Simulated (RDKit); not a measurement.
# C5H10O2 (2-methylbutanoic acid) at 3 levels

Aim: a comparison of 3 runs (MMFF94, UFF, extended Hückel) of C5H10O2 (2-methylbutanoic acid). Input form: a Python script.

The calculation is run with RDKit 2026.09.1.

### 1 The system as given

C5H10O2 has 17 atoms, charge 0, and is taken as a singlet. SMILES: `CCC(C)C(=O)O`. The coordinates come from a GFN2-xTB relaxation. This is one conformer, not always the lowest.

Bond lengths: C1–C2 1.524 Å, C2–C3 1.534 Å, C3–C4 1.530 Å, C3–C5 1.513 Å, C5–O6 1.202 Å, C5–O7 1.340 Å, C1–H8 1.088 Å, C1–H9 1.087 Å, C1–H10 1.088 Å, C2–H11 1.092 Å, C2–H12 1.091 Å, C3–H13 1.094 Å, C4–H14 1.087 Å, C4–H15 1.088 Å, C4–H16 1.087 Å, O7–H17 0.970 Å. Some angles: C1–C2–C3 112.0°, C2–C3–C4 111.2°, C2–C3–C5 110.3°, C4–C3–C5 109.1°, C3–C5–O6 125.4°, C3–C5–O7 112.6°, O6–C5–O7 122.1°, C1–C2–H11 109.4°, C1–C2–H12 109.9°, C3–C2–H11 108.5°.

### 2 The energy at MMFF94 (run 1)

Contents of mol.xyz:

```xyz
17

C      2.061770    -0.145890     0.242130
C      0.704550    -0.830070     0.133500
C     -0.330700     0.053880    -0.572950
C     -1.650530    -0.693220    -0.776620
C     -0.591440     1.305770     0.235360
O     -0.431590     2.431460    -0.154790
O     -1.046080     1.037730     1.467150
H      2.446310     0.098550    -0.745660
H      2.776880    -0.797740     0.738430
H      1.984760     0.776990     0.812600
H      0.809710    -1.758650    -0.431410
H      0.334480    -1.080300     1.129200
H      0.063030     0.374310    -1.542350
H     -1.485050    -1.576260    -1.389000
H     -2.377250    -0.056630    -1.276350
H     -2.057550    -1.003250     0.182620
H     -1.211280     1.863320     1.948140
```

Contents of job.py:

```python
# MMFF94 energy with RDKit
import json
import numpy as np
from rdkit import Chem
from rdkit.Chem import AllChem
from rdkit.Chem import rdDetermineBonds

molecule = Chem.MolFromXYZFile("mol.xyz")
rdDetermineBonds.DetermineBonds(molecule, charge=0)
print("perceived SMILES:", Chem.MolToSmiles(Chem.RemoveHs(molecule)))
symbols = [a.GetSymbol() for a in molecule.GetAtoms()]
start = molecule.GetConformer().GetPositions().copy()

props = AllChem.MMFFGetMoleculeProperties(molecule, mmffVariant="MMFF94")
ff = AllChem.MMFFGetMoleculeForceField(molecule, props)
e = ff.CalcEnergy()
g = np.array(ff.CalcGrad()).reshape(-1, 3)
print(f"MMFF94 energy {e:.5f} kcal/mol, gradient norm {np.linalg.norm(g):.4f} kcal/mol/angstrom")
print("atom  type  charge   gradient")
for i, a in enumerate(symbols):
    print(f"{a:<2}{i + 1:<3} {props.GetMMFFAtomType(i):4d} {props.GetMMFFPartialCharge(i):8.4f}  " + " ".join(f"{c:9.4f}" for c in g[i]))
names = ["Bond", "Angle", "StretchBend", "Oop", "Torsion", "VdW", "Ele"]
terms = []
for name in names:
    for other in names:
        getattr(props, f"SetMMFF{other}Term")(other == name)
    terms.append(AllChem.MMFFGetMoleculeForceField(molecule, props).CalcEnergy())
    print(f"{name:<12} {terms[-1]:11.5f} kcal/mol")
json.dump(dict(symbols=symbols, start=start.tolist(), energy=e, gradient=g.tolist(), charges_other=[props.GetMMFFPartialCharge(i) for i in range(len(symbols))], atom_types=[str(props.GetMMFFAtomType(i)) for i in range(len(symbols))], energy_term_names=names, energy_terms=terms), open("results.json", "w"))
```

On the command line:

```console
python job.py
```

Output:

```text
perceived SMILES: CC[C@@H](C)C(=O)O
MMFF94 energy -21.75345 kcal/mol, gradient norm 55.2237 kcal/mol/angstrom
atom  type  charge   gradient
C 1      1   0.0000     5.8858    3.2145    0.6905
C 2      1   0.0000     2.5699   -4.3874    4.7821
C 3      1   0.0610     1.4375   -3.2601   -4.6114
C 4      1   0.0000   -11.4846   -3.8468    1.0871
C 5      3   0.6590     5.6034   29.0290   -4.2517
O 6      7  -0.5700    -3.4793  -34.4984    7.8004
O 7      6  -0.6500     2.4066   13.0732   -5.6881
H 8      5   0.0000    -2.4842   -0.7472    4.1299
H 9      5   0.0000    -2.9127    2.8457   -2.0830
H 10     5   0.0000    -1.8727   -3.3598   -3.3373
H 11     5   0.0000    -2.6519    3.4415   -0.5207
H 12     5   0.0000    -3.3216    4.1080   -3.9980
H 13     5   0.0000     0.4336    1.4702    2.8472
H 14     5   0.0000     1.2085    4.5603    2.8054
H 15     5   0.0000     4.3057   -2.3715    1.3966
H 16     5   0.0000     5.3684    3.2432   -2.9165
H 17    24   0.5000    -1.0125  -12.5143    1.8676
Bond             1.15198 kcal/mol
Angle            0.92511 kcal/mol
StretchBend      0.12641 kcal/mol
Oop              0.00287 kcal/mol
Torsion         -3.07484 kcal/mol
VdW              6.82596 kcal/mol
Ele            -27.71094 kcal/mol
```

Run time: 0.18 s. Hardware: 1 thread of AMD EPYC 7R43 (Zen 3), shared host.

### 3 A single-point energy at UFF (run 2)

Contents of mol.sdf:

```

     RDKit          3D

 17 16  0  0  0  0  0  0  0  0999 V2000
    2.0618   -0.1459    0.2421 C   0  0  0  0  0  0  0  0  0  0  0  0
    0.7046   -0.8301    0.1335 C   0  0  0  0  0  0  0  0  0  0  0  0
   -0.3307    0.0539   -0.5730 C   0  0  1  0  0  0  0  0  0  0  0  0
   -1.6505   -0.6932   -0.7766 C   0  0  0  0  0  0  0  0  0  0  0  0
   -0.5914    1.3058    0.2354 C   0  0  0  0  0  0  0  0  0  0  0  0
   -0.4316    2.4315   -0.1548 O   0  0  0  0  0  0  0  0  0  0  0  0
   -1.0461    1.0377    1.4672 O   0  0  0  0  0  0  0  0  0  0  0  0
    2.4463    0.0986   -0.7457 H   0  0  0  0  0  0  0  0  0  0  0  0
    2.7769   -0.7977    0.7384 H   0  0  0  0  0  0  0  0  0  0  0  0
    1.9848    0.7770    0.8126 H   0  0  0  0  0  0  0  0  0  0  0  0
    0.8097   -1.7586   -0.4314 H   0  0  0  0  0  0  0  0  0  0  0  0
    0.3345   -1.0803    1.1292 H   0  0  0  0  0  0  0  0  0  0  0  0
    0.0630    0.3743   -1.5424 H   0  0  0  0  0  0  0  0  0  0  0  0
   -1.4850   -1.5763   -1.3890 H   0  0  0  0  0  0  0  0  0  0  0  0
   -2.3772   -0.0566   -1.2764 H   0  0  0  0  0  0  0  0  0  0  0  0
   -2.0576   -1.0032    0.1826 H   0  0  0  0  0  0  0  0  0  0  0  0
   -1.2113    1.8633    1.9481 H   0  0  0  0  0  0  0  0  0  0  0  0
  2  1  1  0
  3  2  1  0
  4  3  1  0
  5  3  1  0
  6  5  2  0
  7  5  1  0
  8  1  1  0
  9  1  1  0
 10  1  1  0
 11  2  1  0
 12  2  1  0
  3 13  1  6
 14  4  1  0
 15  4  1  0
 16  4  1  0
 17  7  1  0
M  END
$$$$
```

Contents of job.py:

```python
import json
import numpy as np
from rdkit import Chem
from rdkit.Chem import AllChem

molecule = Chem.MolFromMolFile("mol.sdf", removeHs=False)
symbols = [a.GetSymbol() for a in molecule.GetAtoms()]
start = molecule.GetConformer().GetPositions().copy()

ff = AllChem.UFFGetMoleculeForceField(molecule)
e = ff.CalcEnergy()
g = np.array(ff.CalcGrad()).reshape(-1, 3)
print(f"UFF energy {e:.5f} kcal/mol, gradient norm {np.linalg.norm(g):.4f} kcal/mol/angstrom")
json.dump(dict(symbols=symbols, start=start.tolist(), energy=e, gradient=g.tolist()), open("results.json", "w"))
```

On the command line:

```console
python job.py
```

Output:

```text
UFF energy 19.90248 kcal/mol, gradient norm 193.6355 kcal/mol/angstrom
```

Wall time 0.2 s (1 thread of AMD EPYC 7R43 (Zen 3), shared host).

### 4 The charge distribution at extended Hückel (run 3)

mol.xyz is that of step 2.

Contents of job.py:

```python
# eht eht with RDKit
import json
import numpy as np
from rdkit import Chem
from rdkit.Chem import AllChem
from rdkit.Chem import rdDetermineBonds
from rdkit.Chem import rdEHTTools

mol = Chem.MolFromXYZFile("mol.xyz")
symbols = [a.GetSymbol() for a in mol.GetAtoms()]
start = mol.GetConformer().GetPositions().copy()

ok, res = rdEHTTools.RunMol(mol, keepOverlapAndHamiltonianMatrices=True)
if not ok:
    raise RuntimeError("the extended Hueckel run failed")
eps = np.array(res.GetOrbitalEnergies())
nel = res.numElectrons
homo = (nel + 1) // 2 - 1
print(f"{res.numOrbitals} orbitals, {nel} valence electrons, sum of one-electron energies {res.totalEnergy:.4f} eV")
for i in range(max(0, homo - 3), min(len(eps), homo + 4)):
    print(f"{i + 1:4d} {eps[i]:10.4f} eV", "(HOMO)" if i == homo else "(LUMO)" if i == homo + 1 else "")
q = np.array(res.GetAtomicCharges())
print("Mulliken charges:", " ".join(f"{a}{i + 1}={c:+.3f}" for i, (a, c) in enumerate(zip(symbols, q))))
op = res.GetReducedOverlapPopulationMatrix()
pairs = [(k, i, op[i * (i + 1) // 2 + k]) for i in range(len(symbols)) for k in range(i) if abs(op[i * (i + 1) // 2 + k]) > 0.1]
print("reduced overlap populations above 0.1")
for k, i, p in pairs:
    print(f"  {symbols[k]}{k + 1}-{symbols[i]}{i + 1} {p:7.3f}")
json.dump(dict(symbols=symbols, start=start.tolist(), energy=res.totalEnergy * 23.060548, homo=eps[homo], lumo=eps[homo + 1] if homo + 1 < len(eps) else None, orbital_energies=eps.round(4).tolist(), charges_mulliken=q.tolist(), bond_orders=[[k + 1, i + 1, round(p, 4)] for k, i, p in pairs], nel=nel), open("results.json", "w"))
```

On the command line:

```console
python job.py
```

Output:

```text
!!! Warning !!! Distance between atoms 17 and 7 (0.969660 A) is suspicious.
38 orbitals, 42 valence electrons, sum of one-electron energies -789.2274 eV
  18   -14.6099 eV
  19   -14.1025 eV
  20   -13.4130 eV
  21   -13.2481 eV (HOMO)
  22    -8.3283 eV (LUMO)
  23     0.5613 eV
  24     1.9687 eV
Mulliken charges: C1=-0.074 C2=+0.013 C3=+0.028 C4=-0.048 C5=+1.290 O6=-1.093 O7=-0.690 H8=+0.021 H9=+0.020 H10=+0.022 H11=+0.009 H12=+0.012 H13=+0.008 H14=+0.020 H15=+0.019 H16=+0.021 H17=+0.421
reduced overlap populations above 0.1
  C1-C2   0.754
  C2-C3   0.735
  C3-C4   0.729
  C3-C5   0.848
  C5-O6   0.952
  C5-O7   0.725
  C1-H8   0.793
  C1-H9   0.793
  C1-H10   0.793
  C2-H11   0.798
  C2-H12   0.800
  C3-H13   0.798
  C4-H14   0.793
  C4-H15   0.794
  C4-H16   0.795
  O7-H17   0.606
```

It took 0.18 s on 1 thread of AMD EPYC 7R43 (Zen 3), shared host.

Atomic charges (e):

```
atom  Mulliken
  C1    -0.074
  C2    +0.013
  C3    +0.028
  C4    -0.048
  C5    +1.290
  O6    -1.093
  O7    -0.690
  H8    +0.021
  H9    +0.020
 H10    +0.022
 H11    +0.009
 H12    +0.012
 H13    +0.008
 H14    +0.020
 H15    +0.019
 H16    +0.021
 H17    +0.421
```

### 5 Overview of the runs

```
run            level        task  energy (Eh)  largest force (eV/Å)  wall time
  1           MMFF94      energy    -0.034666                 1.541     0.18 s
  2              UFF      energy     0.031717                 6.199      0.2 s
  3  extended Hückel  properties   -29.003572                     –     0.18 s
```

### 6 Results

| quantity | value |
| --- | --- |
| run 3: sum of orbital energies | -29.00357 Eh |
| run 3: HOMO energy | -13.25 eV |
| run 3: LUMO energy | -8.33 eV |
| run 3: HOMO–LUMO gap | 4.92 eV |

**Reading.** Force-field and semi-empirical energies have zeros of their own, so their totals don't compare. All runs together took 0.56 s, the longest 0.2 s.
